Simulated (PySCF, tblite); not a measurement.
# C5H12BN2 radical: geometry, infrared bands and EPR parameters

Wanted: the infrared bands and EPR parameters of C5H12BN2 radical (`CC(C)N1[B]NCC1`), by calculation.

The runs use tblite 0.8.0 and PySCF 2.14.0, with density-fitted response routines of our own; the level of theory stands in each step. All values are computed, except where a source is named. Atoms count from 0, in the outputs and in this text.

## Step 1: Starting geometry

20 atoms, charge 0, multiplicity 2; geometry from: force field or distance geometry start.

Bonds of the start (Å): C0–C1 1.53, C1–C2 1.54, C1–N3 1.49, N3–B4 1.51, B4–N5 1.51, N5–C6 1.46, C6–C7 1.53, C7–N3 1.47, C0–H8 1.11, C0–H9 1.12, C0–H10 1.11, C1–H11 1.10, C2–H12 1.10, C2–H13 1.11, C2–H14 1.12, N5–H15 1.03, C6–H16 1.11, C6–H17 1.12, C7–H18 1.11, C7–H19 1.11.

## Step 2: Relaxing the molecule with GFN2-xTB

What the job is given:

```
{"job": {"kind": "relax", "xc": "GFN2-xTB", "basis": "xTB"}, "charge": 0, "multiplicity": 2}
C     -1.805600     1.529500     0.340800
C     -1.028600     0.334200    -0.221900
C     -1.916200    -0.920100    -0.122000
N      0.230000     0.127300     0.548800
B      1.204700     1.277200     0.406100
N      2.607900     0.861800     0.040600
C      2.520800    -0.589100     0.108800
C      1.046100    -0.985600     0.031300
H     -2.784600     1.628700    -0.180000
H     -2.004500     1.404200     1.434200
H     -1.262100     2.478200     0.178800
H     -0.805000     0.521800    -1.286100
H     -1.460500    -1.785400    -0.617500
H     -2.116600    -1.179800     0.933900
H     -2.898900    -0.722500    -0.632200
H      2.756200     1.143300    -0.941800
H      3.108200    -1.065300    -0.701300
H      2.939700    -0.938100     1.084500
H      0.853700    -1.907200     0.627900
H      0.810200    -1.202600    -1.036000
```

Run with:

```
$ OMP_NUM_THREADS=1 python probes_run.py task.json out
```

This one command runs all jobs of the session in turn.

Output:

```text
step      E/eV     max force
  0    -648.32279    3.048
  1    -648.59895    1.904
  2    -648.73896    0.886
  3    -648.77969    0.521
  4    -648.81884    0.472
  5    -648.83741    0.475
  6    -648.89303    0.725
  7    -648.93216    0.766
  8    -648.96851    0.484
  9    -648.99973    0.409
 10    -649.03654    0.576
 11    -649.08818    0.841
 12    -649.14109    1.048
 13    -649.18629    1.074
 14    -649.22886    1.587
 15    -649.28614    0.763
 16    -649.31517    0.576
 17    -649.35594    0.717
 18    -649.37330    0.323
 19    -649.38832    0.264
 20    -649.40157    0.209
 21    -649.40953    0.248
 22    -649.41674    0.185
 23    -649.42190    0.270
 24    -649.42612    0.149
 25    -649.42868    0.134
 26    -649.43099    0.115
 27    -649.43350    0.111
 28    -649.43630    0.113
 29    -649.43817    0.124
 30    -649.43969    0.134
 31    -649.44125    0.118
 32    -649.44320    0.107
 33    -649.44528    0.114
 34    -649.44740    0.114
 35    -649.44964    0.099
 36    -649.45209    0.124
 37    -649.45448    0.107
 38    -649.45652    0.101
 39    -649.45825    0.085
 40    -649.46012    0.101
 41    -649.46221    0.112
 42    -649.46418    0.099
 43    -649.46567    0.088
 44    -649.46698    0.080
 45    -649.46847    0.093
 46    -649.47020    0.089
 47    -649.47173    0.075
 48    -649.47290    0.072
 49    -649.47379    0.089
 50    -649.47468    0.086
 51    -649.47545    0.063
 52    -649.47619    0.064
 53    -649.47711    0.076
 54    -649.47840    0.086
 55    -649.47988    0.082
 56    -649.48117    0.075
 57    -649.48214    0.067
 58    -649.48298    0.066
 59    -649.48381    0.080
 60    -649.48464    0.077
 61    -649.48538    0.054
 62    -649.48607    0.058
 63    -649.48682    0.066
 64    -649.48785    0.077
 65    -649.48913    0.107
 66    -649.49056    0.079
 67    -649.49185    0.113
 68    -649.49322    0.102
 69    -649.49497    0.170
 70    -649.49748    0.165
 71    -649.49990    0.120
 72    -649.50325    0.125
 73    -649.50670    0.142
 74    -649.51011    0.191
 75    -649.51428    0.224
 76    -649.51887    0.167
 77    -649.52277    0.162
 78    -649.52558    0.138
 79    -649.52452    0.319
 80    -649.53014    0.126
 81    -649.53254    0.079
 82    -649.53805    0.166
 83    -649.54084    0.123
 84    -649.54451    0.168
 85    -649.54766    0.118
 86    -649.54996    0.158
 87    -649.53995    0.455
 88    -649.55320    0.239
 89    -649.55448    0.098
 90    -649.55647    0.100
 91    -649.55767    0.191
 92    -649.56012    0.114
 93    -649.56202    0.090
 94    -649.56450    0.077
 95    -649.56583    0.074
 96    -649.56658    0.072
 97    -649.56741    0.103
 98    -649.56832    0.102
 99    -649.56922    0.067
100    -649.57019    0.060
101    -649.57110    0.062
102    -649.57168    0.043
103    -649.57207    0.034
104    -649.57231    0.029
105    -649.57243    0.028
106    -649.57253    0.020
107    -649.57266    0.021
108    -649.57279    0.027
109    -649.57291    0.033
110    -649.57303    0.028
111    -649.57317    0.031
112    -649.57331    0.032
113    -649.57341    0.029
114    -649.57348    0.015
115    -649.57351    0.011
116    -649.57354    0.009
```

The steps of the relaxation: (not every step is listed)

```csv
step,energy from step 0 (eV),largest force (eV/Å)
0,0.0000,3.0476
1,-0.2762,1.9035
2,-0.4162,0.8861
3,-0.4569,0.5207
4,-0.4960,0.4720
5,-0.5146,0.4754
6,-0.5702,0.7245
7,-0.6094,0.7661
8,-0.6457,0.4837
18,-1.0505,0.3234
28,-1.1135,0.1131
38,-1.1337,0.1010
48,-1.1501,0.0721
58,-1.1602,0.0656
68,-1.1704,0.1017
78,-1.2028,0.1377
88,-1.2304,0.2395
98,-1.2455,0.1020
108,-1.2500,0.0267
111,-1.2504,0.0314
112,-1.2505,0.0316
113,-1.2506,0.0290
114,-1.2507,0.0152
115,-1.2507,0.0114
116,-1.2507,0.0092
```

Close pairs (by a distance rule), those that changed most:

```csv
bond,before (Å),after (Å),change (Å)
N3–B4,1.514,1.405,-0.109
B4–N5,1.508,1.400,-0.108
C1–N3,1.490,1.442,-0.049
C2–H14,1.125,1.087,-0.037
C0–H9,1.118,1.087,-0.031
N5–H15,1.033,1.004,-0.028
C0–H8,1.113,1.087,-0.026
C6–H17,1.118,1.097,-0.020
```

The end geometry stands in the next job.

## Step 3: Infrared spectrum with GFN2-xTB

What the job is given:

```
{"job": {"kind": "ir", "xc": "GFN2-xTB", "basis": "xTB"}, "charge": 0, "multiplicity": 2}
C     -1.762642     1.550250    -0.171880
C     -1.171659     0.149728    -0.323552
C     -1.918815    -0.842081     0.579974
N      0.238606     0.173261    -0.025823
B      0.976280     0.916559     0.910594
N      2.310318     0.496474     0.841833
C      2.501412    -0.547120    -0.157140
C      1.086919    -0.801850    -0.703616
H     -2.820986     1.544553    -0.420118
H     -1.639636     1.888587     0.853763
H     -1.248734     2.248191    -0.827874
H     -1.294639    -0.174655    -1.368838
H     -1.504614    -1.841802     0.471942
H     -1.819063    -0.537027     1.618783
H     -2.974113    -0.875922     0.320334
H      3.130645     0.808958     1.329442
H      3.185004    -0.211787    -0.948628
H      2.927121    -1.451343     0.296057
H      0.754199    -1.825395    -0.487160
H      1.039249    -0.656901    -1.791127
```

Output:

```text
mode    cm-1     km/mol
  1      43.7      0.18
  2      84.0      1.23
  3     122.7      0.05
  4     182.1      0.10
  5     196.0      0.62
  6     238.2      0.32
  7     311.7      7.01
  8     334.3     19.27
  9     427.5     51.03
 10     445.8     20.34
 11     477.1      0.48
 12     595.3      0.61
 13     682.2      4.97
 14     852.1      7.15
 15     861.7      2.90
 16     927.3      0.36
 17     935.7      1.98
 18     966.8      1.10
 19     985.8      4.65
 20    1056.2     14.13
 21    1062.2      1.46
 22    1091.0      4.73
 23    1117.2     12.97
 24    1134.0     14.14
 25    1156.1      9.00
 26    1181.7     25.12
 27    1192.2     41.47
 28    1203.8      2.38
 29    1234.5     42.64
 30    1269.1     51.54
 31    1312.6     10.69
 32    1332.8     89.78
 33    1384.6    128.52
 34    1391.0     16.91
 35    1397.4     70.54
 36    1410.5     46.33
 37    1480.0      1.15
 38    1486.1      4.39
 39    1491.9      0.34
 40    1494.6      1.94
 41    1503.5      2.32
 42    1507.1      1.67
 43    2844.8      1.40
 44    2854.7     62.72
 45    2864.3    153.45
 46    2891.7     51.93
 47    2904.1    104.77
 48    3030.0     14.44
 49    3035.6     18.71
 50    3038.0     79.14
 51    3039.1     19.68
 52    3042.6     55.97
 53    3043.8     28.00
 54    3511.4      3.24
```

Which atoms move in the most intense modes:

```csv
cm⁻¹,km/mol,atoms
1333,89.8,"H11 49 %, C1 29 %"
1385,128.5,"N5 28 %, B4 16 %, H16 15 %, H17 14 %"
1397,70.5,"N3 20 %, H14 13 %, H13 12 %"
2855,62.7,H11 93 %
2864,153.4,"H16 34 %, H18 20 %, H19 19 %, H17 18 %"
2904,104.8,"H17 37 %, H16 23 %, H18 19 %, H19 17 %"
3038,79.1,"H8 64 %, H14 16 %"
3043,56.0,"H13 60 %, H10 19 %"
```

## Step 4: g tensor and hyperfine couplings: B3LYP/pcH-1

The job, as its differences from that of step 3:

```diff
@@ -1,2 +1,2 @@
-{"job": {"kind": "ir", "xc": "GFN2-xTB", "basis": "xTB"}, "charge": 0, "multiplicity": 2}
+{"job": {"kind": "epr", "basis": "pcH-1"}, "charge": 0, "multiplicity": 2}
 C     -1.762642     1.550250    -0.171880
```

Level: UKS B3LYP, pcH-1 on B C H N, non-relativistic, mean-field spin-orbit, GIAO.

Output:

```text
UKS, coarse grid
  cycle   1  E = -332.04969437  |g| = 4.08e-01
  cycle   2  E = -332.00576192  |g| = 5.23e-01
  cycle   3  E = -332.13093615  |g| = 5.88e-02
  cycle   4  E = -332.13191395  |g| = 3.31e-02
  cycle   5  E = -332.13238091  |g| = 6.30e-03
  cycle   6  E = -332.13239583  |g| = 3.45e-03
  cycle   7  E = -332.13240080  |g| = 9.60e-04
UKS, final grid
  cycle   1  E = -332.13233115  |g| = 1.49e-03
  cycle   2  E = -332.13232913  |g| = 2.67e-03
  cycle   3  E = -332.13233211  |g| = 1.30e-04
  cycle   4  E = -332.13233212  |g| = 5.02e-05
  cycle   5  E = -332.13233212  |g| = 2.35e-05
E = -332.13233212 Eh   <S^2> = 0.7522 (exact 0.7500)
g shifts (ppm)      1          2          3
  rmc          -107       -107       -107
  gc             20         20         16
  oz_so        -712       -229        -59
  total        -799       -315       -149
hyperfine (MHz)  atom isotope    a_iso     a_fc   dipolar eigenvalues
    0   13C       6.29       6.29     -1.52     -0.71      2.23
    1   13C       3.87       3.87     -0.95     -0.74      1.69
    2   13C      -0.63      -0.63     -0.46     -0.31      0.77
    3   14N      21.81      21.81     -3.18     -0.99      4.17
    4   11B     551.95     551.95    -39.38    -34.93     74.30
    5   14N      26.20      26.20     -2.83     -0.70      3.53
    6   13C      35.49      35.49     -3.41     -2.91      6.31
    7   13C      30.71      30.71     -3.10     -2.59      5.68
    8    1H       3.66       3.66     -1.53     -1.19      2.72
    9    1H       4.74       4.74     -5.59     -2.95      8.55
   10    1H       0.03       0.03     -2.95     -1.90      4.85
   11    1H      -0.71      -0.71     -1.69     -1.33      3.02
   12    1H       0.09       0.09     -1.22     -1.06      2.28
   13    1H       0.34       0.34     -2.31     -2.11      4.42
   14    1H      -0.21      -0.21     -0.85     -0.83      1.68
   15    1H       7.72       7.72     -5.54     -4.76     10.30
   16    1H      -1.83      -1.83     -2.56     -1.26      3.83
   17    1H      -1.92      -1.92     -2.56     -1.27      3.82
   18    1H      -2.09      -2.09     -2.49     -1.26      3.75
   19    1H      -1.24      -1.24     -2.48     -1.23      3.71
```

Run time: 1.7 min. Hardware: 1 thread of Arm Neoverse V1, shared host; peak memory 0.98 GiB.

Principal g values 2.00152, 2.00200, 2.00217; g(iso) = 2.00190, against 2.00232 for a free electron.

Mean a(iso) over the nuclei that a row names, and the largest dipolar term of the row (other rows stand at the frozen geometry):

```csv
nuclei,isotope,a(iso) (MHz),"a(iso) (G, at g = 2.0023)",largest dipolar term (MHz)
B4,11B,551.9,196.9,74.3
C6,13C,35.5,12.7,6.3
C7,13C,30.7,11.0,5.7
N5,14N,26.2,9.3,3.5
N3,14N,21.8,7.8,4.2
H15,1H,7.7,2.8,10.3
C1,13C,3.9,1.4,1.7
"C0, C2",13C,2.8,1.0,2.2
"H16, H17",1H,-1.9,-0.7,3.8
"H18, H19",1H,-1.7,-0.6,3.7
"H8, H9, H10, H12, H13, H14",1H,1.4,0.5,8.5
H11,1H,-0.7,-0.3,3.0
```

Mulliken spin populations:

C0 0.01; C1 0.00; C2 0.00; N3 -0.03; B4 0.99; N5 -0.03; C6 0.04; C7 0.03; H8 0.00; H9 0.00; H10 0.00; H11 0.00; H12 0.00; H13 0.00; H14 0.00; H15 0.00; H16 0.00; H17 0.00; H18 0.00; H19 0.00

In first order the couplings over 0.8 MHz of 11B, 14N, 1H give 3984 distinct lines over 633.5 G, if the averaged nuclei exchange fast.

Orbitals, density, ELF and potential are computed afterwards from the orbital file.

ELF in a plane through or near 7 of the atoms.

Values, 10 rows by 14 columns:
```
0.00 0.00 0.00 0.00 0.00 0.00 0.00 0.00 0.00 0.00 0.00 0.00 0.00 0.00
0.00 0.00 0.00 0.00 0.00 0.00 0.01 0.00 0.00 0.01 0.00 0.00 0.00 0.00
0.00 0.00 0.00 0.00 0.08 0.07 0.21 0.02 0.16 0.25 0.05 0.01 0.00 0.00
0.00 0.00 0.00 0.04 0.54 0.26 0.38 0.14 0.40 0.52 0.65 0.84 0.09 0.00
0.00 0.01 0.43 0.72 0.42 0.05 0.83 0.76 0.61 0.72 0.95 0.99 0.22 0.00
0.00 0.01 0.21 0.74 0.19 0.68 0.88 0.72 0.29 0.43 0.03 0.02 0.00 0.00
0.00 0.00 0.23 0.66 0.22 0.88 0.78 0.03 0.22 0.31 0.86 0.77 0.01 0.00
0.00 0.00 0.03 0.05 0.04 0.99 0.98 0.02 0.40 0.18 0.58 0.48 0.00 0.00
0.00 0.00 0.00 0.00 0.00 0.26 0.09 0.00 0.11 0.04 0.01 0.00 0.00 0.00
0.00 0.00 0.00 0.00 0.00 0.00 0.00 0.00 0.00 0.00 0.00 0.00 0.00 0.00
```
The map spans 11.6 Å across and 9.2 Å up, centred on the molecule. Atoms in the plane (x, y in Å): C0 (2.0, 1.2), C1 (1.2, -0.1), N3 (-0.2, 0.2), C6 (-2.6, -0.1), C7 (-1.2, -0.7), H8 (3.0, 1.0), H18 (-1.1, -1.7).

log10 of the density (e/Å³) in the same plane.

Ten even steps from ' ' (-4.0) to '@' (2.1):
```
                                                        
                                                        
                    ..............::::......            
              ......::::::::::::::------::::..          
          ....::::::--------------======----::..        
        ..::----============--====++++++++==--::..      
      ..::----==================++******++++==--::..    
    ..::----==++++++++++++++++==++**@@##****++--::..    
    ..--==++++****++++++**##****************++--::..    
    ::--==++********++**######**####**++++++==--::..    
    ::--==++**####******####****%%##**++====--::..      
    ::--==++********####****++********++====--::..      
    ..::--==++++++++******++====++++++++++==--::..      
    ..::----======++******========++++++====--::..      
      ..::::------==++++++==--============----::..      
          ......::--====----::----------::::....        
                ..::::::::::::::::::::::......          
                  ......................                
                                                        
                                                        
```
The map spans 11.6 Å across and 9.2 Å up, centred on the molecule. Atoms in the plane (x, y in Å): C0 (2.0, 1.2), C1 (1.2, -0.1), N3 (-0.2, 0.2), C6 (-2.6, -0.1), C7 (-1.2, -0.7), H8 (3.0, 1.0), H18 (-1.1, -1.7).

On the surface of density 0.002 e/bohr³ the electrostatic potential runs from -0.87 V near B4 to 1.42 V near H15.

The spin density lies nearest to B4 81 %.

## Step 5: Summary of results

| quantity | value |
| --- | --- |
| strongest single infrared mode (GFN2-xTB) | 2864 cm⁻¹, 153 km/mol |
| zero-point energy (GFN2-xTB) | 108.2 kcal/mol |
| g(iso) (B3LYP) | 2.00190 |
| ⟨S²⟩ | 0.752 (exact 0.75) |
| largest a(iso) (averaged by class) | 11B on B4, 551.9 MHz |
| surface potential, least and greatest | -0.87 V and 1.42 V |

What this shows: Over 116 steps the energy fell by 1.251 eV; of the close pairs, N3–B4 changed most, 1.514 to 1.405 Å. No mode is imaginary among the 54: a minimum at this level. The strongest single mode, at 2864 cm⁻¹, has its largest shares on H16, H18, H19 and H17 (the list is cut at 4 atoms). GFN2-xTB is a fitted tight-binding method: band positions and strengths are rough. Its intensities can rank the bands wrongly. Most of the unpaired spin sits on B4 (0.99 e). The isotropic g lies 0.4 ppt below the free-electron value.
